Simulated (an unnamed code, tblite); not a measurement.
SnS: GFN2-xTB, run from Python

These are simulated results from tblite 0.8.0, not measurements. The cell was built from a prototype and was relaxed with r2SCAN in plane waves (unnamed code). It may be hypothetical. It is a single sheet, repeated along a and b, with vacuum along c. All runs are without spin polarisation.

The sheet's in-plane cell has a = 4.488 Å, b = 3.949 Å (γ = 90.0°), and its outermost atoms lie 2.93 Å apart along the normal. Sn is surrounded by 3 S at 2.58–2.66 Å; S is surrounded by 3 Sn at 2.58–2.66 Å.

tblite solves periodic systems at the zone centre alone, so the script builds a cluster of 2×3×1 conventional cells (24 atoms), which folds in a coarse mesh of k points.

run.py reads:

```python
import json
from ase import Atoms
from ase.build import make_supercell
from ase.units import Bohr, GPa, Hartree
from tblite.interface import Calculator

atoms = Atoms(['Sn', 'S', 'Sn', 'S'],
              cell=[[4.488197, 0.0, 0.0], [0.0, 3.948645, 0.0], [0.0, 0.0, 28.656615]],
              scaled_positions=[[0.107484, -0.0, 0.382713], [0.492516, 0.5, 0.36835], [0.607484, 0.5, 0.28031], [-0.007484, 0.0, 0.294673]],
              pbc=True)
cluster = make_supercell(atoms, [[2, 0, 0], [0, 3, 0], [0, 0, 1]])
calc = Calculator('GFN2-xTB', cluster.numbers, cluster.positions / Bohr, lattice=cluster.cell[:] / Bohr, periodic=cluster.pbc)
calc.set('temperature', 0.02 / Hartree)
calc.set('max-iter', 150)
res = calc.singlepoint()
levels = res.get('orbital-energies') * Hartree
nv = round(res.get('orbital-occupations').sum() / 2)
cells = len(cluster) // len(atoms)
out = {'energy_per_cell': res.get('energy') * Hartree / cells, 'homo': levels[nv - 1], 'lumo': levels[nv],
       'stress': (-res.get('virial') * Hartree / cluster.get_volume() / GPa).tolist(), 'charges': res.get('charges')[:len(atoms)].tolist(), 'electrons': 2 * nv / cells}
json.dump(out, open('results.json', 'w'))
for key, value in out.items():
    print(key, value)
```

Command: `python run.py`.

The log:

```
------------------------------------------------------------
  cycle        total energy    energy error   density error
------------------------------------------------------------
      1     -63.75179536356  -6.3780415E+01   5.6367981E-01
      2     -63.71275329135   3.9042072E-02   6.7080641E-01
      3     -65.82588468261  -2.1131314E+00   4.5971495E-01
      4     -63.63745716743   2.1884275E+00   6.0891731E-01
      5     -64.03345671736  -3.9599955E-01   5.8574950E-01
      6     -63.62662460920   4.0683211E-01   5.5858837E-01
      7     -65.54407573363  -1.9174511E+00   2.4459663E-01
      8     -65.57980185045  -3.5726117E-02   1.8339614E-01
      9     -65.78655119451  -2.0674934E-01   1.3345135E-01
     10     -65.81462333767  -2.8072143E-02   7.5453006E-02
     11     -65.86105374146  -4.6430404E-02   2.0665716E-02
     12     -65.86235717403  -1.3034326E-03   1.5601982E-02
     13     -65.86311942694  -7.6225291E-04   1.1872295E-02
     14     -65.86368932740  -5.6990046E-04   7.4892774E-03
     15     -65.86383600235  -1.4667495E-04   3.8113607E-03
     16     -65.86393888446  -1.0288211E-04   1.8145927E-03
     17     -65.86393466558   4.2188819E-06   1.6122438E-03
     18     -65.86394829670  -1.3631114E-05   4.7622076E-04
     19     -65.86394706019   1.2365025E-06   6.4875308E-04
     20     -65.86394770202  -6.4182451E-07   5.0906011E-04
     21     -65.86394868719  -9.8517064E-07   1.8611610E-04
     22     -65.86394875441  -6.7223894E-08   1.6063800E-04
     23     -65.86394877618  -2.1762617E-08   1.3615860E-04
     24     -65.86394879125  -1.5076793E-08   5.9153783E-05
     25     -65.86394879087   3.8451731E-10   5.8403421E-05
     26     -65.86394879577  -4.8980837E-09   5.8216053E-05
     27     -65.86394880121  -5.4477312E-09   1.6194839E-05
------------------------------------------------------------

energy_per_cell -298.7082226531638
homo -11.076909171938551
lumo -8.31153970373569
stress [[-0.8245400740227017, -3.1905575136616517e-06, 5.2903471036689016e-08], [-3.19055751364085e-06, -0.4259500039488364, 9.318480250803573e-07], [5.2903471029854035e-08, 9.318480250937892e-07, -1.0473423521805623]]
charges [0.4432446639815478, -0.4432451077328062, 0.44323618400249665, -0.443248643911732]
electrons 20.0
```

The cycle table is in hartree for the whole cluster, and the lines after it are in eV (the energy for one cell). The printed stress is in GPa and positive in compression, and the pressure is its mean diagonal, here averaged over the vacuum too.

GFN2-xTB gives a gap of 2.77 eV. On the same cell, plane-wave PBE (unnamed code, 6×6×1 k points and the special points) gives a gap of 1.60 eV and r2SCAN a gap of 1.92 eV; on shared hosts these took about 26 and 76 core-seconds on the 4-atom cell. Spin-orbit coupling, left out in all these runs, can cut or reorder the gap by tenths of an eV, up to about 1 eV with Pb or Bi. xTB was fitted to molecules, so gaps, charges and pressures of solids can be far off, and the gap also depends on the size of the cluster.

xTB was fitted mostly to molecules, and a small cluster samples few k points, so gaps, pressures and kinks along a curve can be far from a solid's.

Spin-orbit coupling is left out, which matters wherever the heavy atoms make up the band edges.
